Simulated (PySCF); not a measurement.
# AgH4S4−: ligand-field states

Wanted: ligand-field states for AgH4S4−.

Computed with PySCF 2.14.0 and routines of our own; the level stands in each step. Atoms count from 0.

## Step 1: The starting structure

9 atoms, charge -1, states of the metal's open shell are computed; geometry from: model start, shaken.

## Step 2: Geometry optimisation at PBE0-D3(BJ)/def2-TZVP

Job settings and geometry (Å):

```
{"job": {"xc": "PBE0", "basis": "def2-TZVP", "d3": "d3bj", "grid": 1, "maxiter": 45, "kind": "geom"}, "charge": -1, "metal": "Ag", "open_shell": "d8"}
Ag     0.000020     0.004480    -0.004110
S      2.356640    -0.006820    -0.014870
H      2.620900     1.340100    -0.007380
S     -2.379310     0.007350     0.005350
H     -2.618420    -1.333960    -0.000440
S      0.010430     2.349840    -0.006860
H     -0.028520     2.600660     1.292370
S     -0.003530    -2.389010     0.004070
H      0.002350    -2.622800    -1.357750
```

On the command line:

```sh
$ OMP_NUM_THREADS=1 python lf_run.py task.json out
```

One launch serves the whole session: the jobs run in the order shown.

Log:

```text
step   0  E = -1741.78904062  max force = 0.017500
step   1  E = -1741.79179292  max force = 0.006251
step   2  E = -1741.79283141  max force = 0.010889
step   3  E = -1741.79347105  max force = 0.000761
step   4  E = -1741.79351334  max force = 0.000532
step   5  E = -1741.79360771  max force = 0.001122
step   6  E = -1741.79406482  max force = 0.008090
step   7  E = -1741.79483262  max force = 0.009612
step   8  E = -1741.79780770  max force = 0.007510
step   9  E = -1741.79707976  max force = 0.005497
step  10  E = -1741.79797444  max force = 0.006739
step  11  E = -1741.79962352  max force = 0.001700
step  12  E = -1741.80079974  max force = 0.000951
step  13  E = -1741.80133400  max force = 0.001062
step  14  E = -1741.80146459  max force = 0.000573
step  15  E = -1741.80152939  max force = 0.000383
step  16  E = -1741.80154888  max force = 0.000544
step  17  E = -1741.80154707  max force = 0.000909
step  18  E = -1741.80155364  max force = 0.000784
step  19  E = -1741.80157083  max force = 0.000490
step  20  E = -1741.80158439  max force = 0.000484
step  21  E = -1741.80159786  max force = 0.000466
step  22  E = -1741.80161302  max force = 0.000434
step  23  E = -1741.80163035  max force = 0.000393
step  24  E = -1741.80164766  max force = 0.000355
step  25  E = -1741.80166476  max force = 0.000322
step  26  E = -1741.80168394  max force = 0.000292
step  27  E = -1741.80171137  max force = 0.000257
step  28  E = -1741.80175128  max force = 0.000221
step  29  E = -1741.80180991  max force = 0.000256
step  30  E = -1741.80189153  max force = 0.000260
step  31  E = -1741.80197751  max force = 0.000193
step  32  E = -1741.80199509  max force = 0.000159
step  33  E = -1741.80200913  max force = 0.000104
optimisation converged
```

Run time: 10 min. Hardware: 1 thread of Arm Neoverse V2, shared host; peak memory 0.86 GiB.

Relaxation path: (not every step is listed)

```
step  energy from step 0 (eV)  largest force component (eV/Å)
   0                   0.0000                          0.8999
   1                  -0.0749                          0.3214
   2                  -0.1032                          0.5599
   3                  -0.1206                          0.0391
   4                  -0.1217                          0.0274
   5                  -0.1243                          0.0577
   6                  -0.1367                          0.4160
   7                  -0.1576                          0.4943
   8                  -0.2386                          0.3862
  10                  -0.2431                          0.3465
  12                  -0.3200                          0.0489
  14                  -0.3381                          0.0295
  16                  -0.3404                          0.0280
  18                  -0.3405                          0.0403
  20                  -0.3413                          0.0249
  22                  -0.3421                          0.0223
  24                  -0.3431                          0.0183
  26                  -0.3440                          0.0150
  28                  -0.3459                          0.0114
  29                  -0.3475                          0.0132
  30                  -0.3497                          0.0134
  31                  -0.3520                          0.0099
  32                  -0.3525                          0.0082
  33                  -0.3529                          0.0053
```

Distances of close pairs at the start and the end, largest changes first:

```
  bond  before (Å)  after (Å)  change (Å)
 S7–H8       1.382      1.343      -0.039
Ag0–S7       2.394      2.356      -0.038
 S1–H2       1.373      1.343      -0.030
Ag0–S3       2.379      2.356      -0.024
 S5–H6       1.324      1.343      +0.019
 S3–H4       1.362      1.343      -0.019
Ag0–S5       2.345      2.356      +0.011
Ag0–S1       2.357      2.356      -0.001
```

Where it ended (Å):

```
atom     x (Å)     y (Å)     z (Å)
 Ag0   0.01145  -0.02648   0.13989
  S1   2.33840  -0.27792  -0.12928
  H2   2.60209   1.01932  -0.35631
  S3  -2.31245   0.22626   0.43188
  H4  -2.65811  -0.97474  -0.06028
  S5   0.29520   2.29330   0.44123
  H6  -0.98614   2.63182   0.22283
  S7  -0.26998  -2.35057  -0.12448
  H8   0.94009  -2.59115  -0.65510
```

```
                         at the end point                value
  point group (found at 0.08 Å tolerance)                   C4
rotational constants (GHz, main isotopes)  1.362, 1.359, 0.681
```

## Step 3: Ligand-field states: state-averaged CASSCF in dichloromethane

Job settings and geometry (Å):

```
{"job": {"kind": "lf", "basis": {"metal": "x2c-TZVPall", "ligand": "x2c-SVPall"}, "nevpt": true, "solvent": "dichloromethane"}, "charge": -1, "metal": "Ag", "open_shell": "d8"}
Ag     0.000000     0.000000     0.000000
S      2.355960    -0.000000     0.014982
H      2.508967     1.281342    -0.357245
S     -2.355960     0.000000     0.014982
H     -2.508967    -1.281342    -0.357245
S     -0.000000     2.355960     0.014982
H     -1.281342     2.508967    -0.357245
S      0.000000    -2.355960     0.014982
H      1.281342    -2.508967    -0.357245
```

Method: state-averaged CASSCF of the metal d shell, SC-NEVPT2 on the averaged canonical orbitals, state-interaction spin-orbit coupling.

Log:

```text
basis functions 155, electrons 116, active (8e, 5o)
stage 1: DIIS on the effective Fock matrix, level shift 0.30
cycle   1  E = -6907.9718779455  dE = -6.908e+03  max|g| = 1.339e+00
cycle   2  E = -6908.4733327940  dE = -5.015e-01  max|g| = 7.017e-01
cycle   3  E = -6908.7418349618  dE = -2.685e-01  max|g| = 2.025e-01
cycle   4  E = -6908.8494294988  dE = -1.076e-01  max|g| = 6.673e-02
cycle   5  E = -6908.9751222557  dE = -1.257e-01  max|g| = 1.149e-01
cycle   6  E = -6908.9999757579  dE = -2.485e-02  max|g| = 1.691e-01
cycle   7  E = -6908.9993622913  dE =  6.135e-04  max|g| = 2.057e-01
cycle   8  E = -6908.9883373283  dE =  1.102e-02  max|g| = 2.420e-01
cycle   9  E = -6908.9972989764  dE = -8.962e-03  max|g| = 2.190e-01
cycle  10  E = -6909.0038397703  dE = -6.541e-03  max|g| = 2.075e-01
cycle  11  E = -6909.0327725757  dE = -2.893e-02  max|g| = 1.135e-01
...
cycle  28  E = -6909.0563892485  dE = -9.778e-06  max|g| = 1.195e-03
cycle  29  E = -6909.0564089148  dE = -1.967e-05  max|g| = 1.274e-03
cycle  30  E = -6909.0564139622  dE = -5.047e-06  max|g| = 8.283e-04
cycle  31  E = -6909.0564165218  dE = -2.560e-06  max|g| = 4.518e-04
cycle  32  E = -6909.0564175799  dE = -1.058e-06  max|g| = 1.576e-04
cycle  33  E = -6909.0564178598  dE = -2.799e-07  max|g| = 9.989e-05
cycle  34  E = -6909.0564180270  dE = -1.672e-07  max|g| = 5.337e-05
cycle  35  E = -6909.0564180797  dE = -5.269e-08  max|g| = 4.353e-05
cycle  36  E = -6909.0564181158  dE = -3.615e-08  max|g| = 3.604e-05
cycle  37  E = -6909.0564181288  dE = -1.302e-08  max|g| = 1.921e-05
cycle  38  E = -6909.0564181323  dE = -3.426e-09  max|g| = 6.441e-06
converged average energy = -6909.0564181323

 mult deg   label        CASSCF/cm-1   NEVPT2/cm-1
   1   1   1A                  0.0           0.0
   1   1   1A              94020.2        3973.4
   3   2   3E              15210.2       22497.6
   1   2   1E              18545.3       23935.0
   3   1   3A              14452.0       25844.8
   1   1   1A              17830.0       25851.9
   1   1   1B              92738.1       29040.5
   3   1   3B              22589.6       32620.8
   1   1   1B              23169.9       34465.5
   1   1   1B              36273.0       43735.7
   1   1   1A              28161.0       44005.2
   3   1   3A              34565.6       44721.4
   3   2   3E              28412.0       44819.1
   1   1   1B              30192.5       46135.8
   1   2   1E              38905.4       50287.7
   3   2   3E              40336.1       53167.9
   3   1   3B              43432.7       56477.1
   1   1   1A              45548.8       57969.3
   1   2   1E              91696.8       60883.1

spin-orbit levels / cm-1
      0.00  x1  1A 1.00
   3974.24  x1  1A 1.00
  22391.75  x1  3E 1.00
  22392.12  x1  3E 1.00
  22486.60  x2  3E 0.99
  22605.07  x1  3E 1.00
  22605.84  x1  3E 1.00
  23947.03  x2  1E 0.99
  25848.81  x1  3A 0.97 1A 0.03
  25849.20  x2  3A 1.00
  25854.79  x1  1A 0.97 3A 0.03
  29041.64  x1  1B 1.00
  32621.96  x2  3B 1.00
  32624.24  x1  3B 1.00
  34466.95  x1  1B 1.00
  43731.91  x1  1B 0.99
  43953.14  x1  1A 0.93 3A 0.07
  44652.31  x1  3E 0.70 3A 0.28
  44699.26  x2  3A 0.83 3E 0.17
  44708.01  x1  3E 1.00
  44836.44  x1  3A 0.65 3E 0.30 1A 0.05
  44844.92  x2  3E 0.82 3A 0.17
  44934.47  x1  3E 1.00
  44942.29  x1  3E 0.99
  46140.41  x1  1B 1.00
  50294.08  x2  1E 1.00
  53084.60  x1  3E 1.00
  53086.76  x1  3E 1.00
  53169.42  x2  3E 1.00
  53259.05  x1  3E 1.00
```

Wall time 16 s (1 thread of Arm Neoverse V2, shared host); peak memory 0.59 GiB.

Warnings kept with the result: an active orbital is not mainly the metal shell.

An active orbital is only 0 % metal, under the run's own bar for a metal shell, so levels, ζ, ground spin and magnetism of this run may not be those of the metal's shell and are not read here.

## Step 4: Ligand-field states: state-averaged CASSCF (basis x2c-TZVPall) in dichloromethane

The job, as its differences from that of step 3:

```diff
@@ -1,2 +1,2 @@
-{"job": {"kind": "lf", "basis": {"metal": "x2c-TZVPall", "ligand": "x2c-SVPall"}, "nevpt": true, "solvent": "dichloromethane"}, "charge": -1, "metal": "Ag", "open_shell": "d8"}
+{"job": {"kind": "lf", "basis": "x2c-TZVPall", "nevpt": true, "solvent": "dichloromethane"}, "charge": -1, "metal": "Ag", "open_shell": "d8"}
 Ag     0.000000     0.000000     0.000000
```

Level: state-averaged CASSCF of the metal d shell, SC-NEVPT2 on the averaged canonical orbitals, state-interaction spin-orbit coupling.

Log:

```text
basis functions 235, electrons 116, active (8e, 5o)
stage 1: DIIS on the effective Fock matrix, level shift 0.30
cycle   1  E = -6908.5436787847  dE = -6.909e+03  max|g| = 1.106e+00
cycle   2  E = -6909.0733286046  dE = -5.296e-01  max|g| = 6.208e-01
cycle   3  E = -6909.3451016874  dE = -2.718e-01  max|g| = 2.003e-01
cycle   4  E = -6909.4519012562  dE = -1.068e-01  max|g| = 8.221e-02
cycle   5  E = -6909.5774412591  dE = -1.255e-01  max|g| = 1.097e-01
cycle   6  E = -6909.6004935188  dE = -2.305e-02  max|g| = 1.655e-01
cycle   7  E = -6909.5981987949  dE =  2.295e-03  max|g| = 2.032e-01
cycle   8  E = -6909.5883970243  dE =  9.802e-03  max|g| = 2.358e-01
cycle   9  E = -6909.5959593081  dE = -7.562e-03  max|g| = 2.161e-01
cycle  10  E = -6909.6099088424  dE = -1.395e-02  max|g| = 1.881e-01
cycle  11  E = -6909.6363550267  dE = -2.645e-02  max|g| = 1.042e-01
...
cycle  28  E = -6909.6573595665  dE = -1.506e-05  max|g| = 1.531e-03
cycle  29  E = -6909.6573918143  dE = -3.225e-05  max|g| = 1.091e-03
cycle  30  E = -6909.6574002289  dE = -8.415e-06  max|g| = 7.931e-04
cycle  31  E = -6909.6574044262  dE = -4.197e-06  max|g| = 3.855e-04
cycle  32  E = -6909.6574056040  dE = -1.178e-06  max|g| = 1.524e-04
cycle  33  E = -6909.6574060712  dE = -4.672e-07  max|g| = 1.049e-04
cycle  34  E = -6909.6574062863  dE = -2.151e-07  max|g| = 7.168e-05
cycle  35  E = -6909.6574063851  dE = -9.878e-08  max|g| = 5.890e-05
cycle  36  E = -6909.6574064377  dE = -5.254e-08  max|g| = 4.773e-05
cycle  37  E = -6909.6574064583  dE = -2.065e-08  max|g| = 2.294e-05
cycle  38  E = -6909.6574064634  dE = -5.091e-09  max|g| = 8.246e-06
converged average energy = -6909.6574064634

 mult deg   label        CASSCF/cm-1   NEVPT2/cm-1
   1   1   1A                  0.0           0.0
   1   1   1A              93023.2       11905.5
   3   2   3E              15219.2       22078.5
   1   2   1E              18440.5       23298.3
   1   1   1A              17919.1       25450.8
   3   1   3A              14639.9       25695.2
   1   1   1B              91808.8       27965.7
   3   1   3B              22451.8       31841.5
   1   1   1B              23022.1       33789.2
   1   1   1B              35853.2       42320.1
   3   1   3A              34208.2       43401.0
   1   1   1A              27918.5       43806.5
   3   2   3E              28180.7       44549.2
   1   1   1B              29788.8       45747.6
   1   2   1E              38492.9       48992.9
   3   2   3E              39780.9       51746.4
   1   2   1E              90851.5       52447.9
   3   1   3B              42898.3       55214.4
   1   1   1A              44852.2       56505.2

spin-orbit levels / cm-1
      0.00  x1  1A 1.00
  11905.21  x1  1A 1.00
  21974.87  x1  3E 1.00
  21975.69  x1  3E 1.00
  22066.10  x2  3E 0.99
  22183.43  x1  3E 1.00
  22184.18  x1  3E 1.00
  23311.85  x2  1E 0.99
  25453.33  x1  1A 1.00
  25698.80  x2  3A 1.00
  25699.31  x1  3A 1.00
  27966.91  x1  1B 1.00
  31842.51  x2  3B 1.00
  31844.54  x1  3B 1.00
  33790.45  x1  1B 1.00
  42319.66  x1  1B 1.00
  43318.21  x1  3A 0.86 1A 0.14
  43401.30  x2  3A 1.00
  43887.91  x1  1A 0.85 3A 0.14
  44444.02  x1  3E 1.00
  44451.84  x1  3E 0.99
  44550.95  x2  3E 1.00
  44657.19  x1  3E 1.00
  44661.29  x1  3E 1.00
  45751.66  x1  1B 1.00
  48999.38  x2  1E 1.00
  51668.10  x1  3E 1.00
  51670.17  x1  3E 1.00
  51731.25  x2  3E 0.97
  51832.30  x1  3E 1.00
```

Wall time 34 s (1 thread of Arm Neoverse V2, shared host); peak memory 0.89 GiB.

Warnings kept with the result: an active orbital is not mainly the metal shell.

An active orbital is only 0 % metal, under the run's own bar for a metal shell, so levels, ζ, ground spin and magnetism of this run may not be those of the metal's shell and are not read here.

## Step 5: Ligand-field states: state-averaged CASSCF (avg hs) in dichloromethane

The job, as its differences from that of step 4:

```diff
@@ -1,2 +1,2 @@
-{"job": {"kind": "lf", "basis": "x2c-TZVPall", "nevpt": true, "solvent": "dichloromethane"}, "charge": -1, "metal": "Ag", "open_shell": "d8"}
+{"job": {"kind": "lf", "basis": {"metal": "x2c-TZVPall", "ligand": "x2c-SVPall"}, "nevpt": true, "solvent": "dichloromethane", "avg": "hs"}, "charge": -1, "metal": "Ag", "open_shell": "d8"}
 Ag     0.000000     0.000000     0.000000
```

Method: state-averaged CASSCF of the metal d shell, SC-NEVPT2 on the averaged canonical orbitals, state-interaction spin-orbit coupling.

Log:

```text
basis functions 155, electrons 116, active (8e, 5o)
stage 1: DIIS on the effective Fock matrix, level shift 0.30
cycle   1  E = -6907.9833735908  dE = -6.908e+03  max|g| = 1.339e+00
cycle   2  E = -6908.4903757385  dE = -5.070e-01  max|g| = 7.020e-01
cycle   3  E = -6908.7523585513  dE = -2.620e-01  max|g| = 1.987e-01
cycle   4  E = -6908.8593398704  dE = -1.070e-01  max|g| = 7.779e-02
cycle   5  E = -6908.9860913561  dE = -1.268e-01  max|g| = 1.137e-01
cycle   6  E = -6909.0165160786  dE = -3.042e-02  max|g| = 1.693e-01
cycle   7  E = -6909.0205418352  dE = -4.026e-03  max|g| = 2.049e-01
cycle   8  E = -6909.0119702028  dE =  8.572e-03  max|g| = 2.362e-01
cycle   9  E = -6909.0189969384  dE = -7.027e-03  max|g| = 2.219e-01
cycle  10  E = -6909.0201225060  dE = -1.126e-03  max|g| = 2.227e-01
cycle  11  E = -6909.0403305481  dE = -2.021e-02  max|g| = 1.610e-01
cycle  12  E = -6909.0517209870  dE = -1.139e-02  max|g| = 1.456e-01
cycle  13  E = -6909.0706117451  dE = -1.889e-02  max|g| = 7.500e-02
cycle  14  E = -6909.0777024297  dE = -7.091e-03  max|g| = 4.068e-02
cycle  15  E = -6909.0802427778  dE = -2.540e-03  max|g| = 1.716e-02
stage 2: quasi-Newton rotations from the point of smallest gradient
cycle  17  E = -6909.0806950887  dE = -4.523e-04  max|g| = 3.103e-02
cycle  18  E = -6909.0813547684  dE = -6.597e-04  max|g| = 5.570e-03
cycle  19  E = -6909.0815387839  dE = -1.840e-04  max|g| = 3.769e-03
cycle  20  E = -6909.0816805438  dE = -1.418e-04  max|g| = 3.021e-03
cycle  21  E = -6909.0816982636  dE = -1.772e-05  max|g| = 7.052e-04
cycle  22  E = -6909.0817071257  dE = -8.862e-06  max|g| = 7.762e-04
cycle  23  E = -6909.0817125348  dE = -5.409e-06  max|g| = 8.885e-04
cycle  24  E = -6909.0817159439  dE = -3.409e-06  max|g| = 3.425e-04
cycle  25  E = -6909.0817170082  dE = -1.064e-06  max|g| = 1.745e-04
cycle  26  E = -6909.0817172330  dE = -2.248e-07  max|g| = 1.027e-04
cycle  27  E = -6909.0817172673  dE = -3.424e-08  max|g| = 3.779e-05
cycle  28  E = -6909.0817172725  dE = -5.276e-09  max|g| = 7.167e-06
converged average energy = -6909.0817172725

 mult deg   label        CASSCF/cm-1   NEVPT2/cm-1
   1   1   1A                  0.0           0.0
   3   2   3E              13790.0       25313.4
   1   2   1E              16770.6       26520.2
   3   1   3A              13099.1       27921.2
   1   1   1A              16176.9       28112.3
   3   1   3B              21135.7       34806.1
   1   1   1B              22246.7       36245.8
   1   1   1A              25992.1       47062.8
   1   1   1B              33421.2       47642.7
   3   2   3E              26435.1       47689.5
   3   1   3A              32298.2       48528.0
   1   1   1B              28009.8       49288.7
   1   2   1E              36828.8       53617.2
   3   2   3E              38357.0       56269.6
   3   1   3B              41457.9       59275.0
   1   1   1A              43418.3       61033.0
   1   2   1E              94047.1       75939.2
   1   1   1A              95600.2      101390.6
   1   1   1B              94608.2      151331.6

spin-orbit levels / cm-1
      0.00  x1  1A 1.00
  25231.04  x1  3E 1.00
  25231.31  x1  3E 1.00
  25305.94  x2  3E 0.99
  25396.58  x1  3E 1.00
  25396.83  x1  3E 1.00
  26527.94  x2  1E 0.99
  27923.11  x1  3A 1.00
  27923.90  x2  3A 1.00
  28113.86  x1  1A 1.00
  34806.80  x1  3B 1.00
  34806.82  x2  3B 1.00
  36246.59  x1  1B 1.00
  47049.25  x1  1A 0.99
  47606.75  x1  3E 1.00
  47610.37  x1  3E 1.00
  47617.76  x1  1B 0.85 3E 0.15
  47688.25  x2  3E 1.00
  47771.19  x1  3E 1.00
  47798.45  x1  3E 0.85 1B 0.15
  48531.58  x2  3A 1.00
  48548.60  x1  3A 0.99
  49291.00  x1  1B 1.00
  53620.58  x2  1E 1.00
  56207.42  x1  3E 1.00
  56208.51  x1  3E 1.00
  56271.18  x2  3E 1.00
  56336.34  x1  3E 1.00
  56336.39  x1  3E 1.00
  59277.59  x2  3B 1.00
```

Run time: 13 s. Hardware: 1 thread of Arm Neoverse V2, shared host; peak memory 0.52 GiB.

Warnings kept with the result: an active orbital is not mainly the metal shell.

An active orbital is only 0 % metal, under the run's own bar for a metal shell, so levels, ζ, ground spin and magnetism of this run may not be those of the metal's shell and are not read here.

## Step 6: Summary of results

```
                            quantity                 value
                         point group                    C4
rotational constants (main isotopes)  1.36, 1.36, 0.68 GHz
```

What this shows: Over 33 steps the energy fell by 0.353 eV; of the close pairs, S7–H8 changed most, 1.382 to 1.343 Å. Steps 3, 4, 5 are set aside: its active space failed the test for the metal's shell.
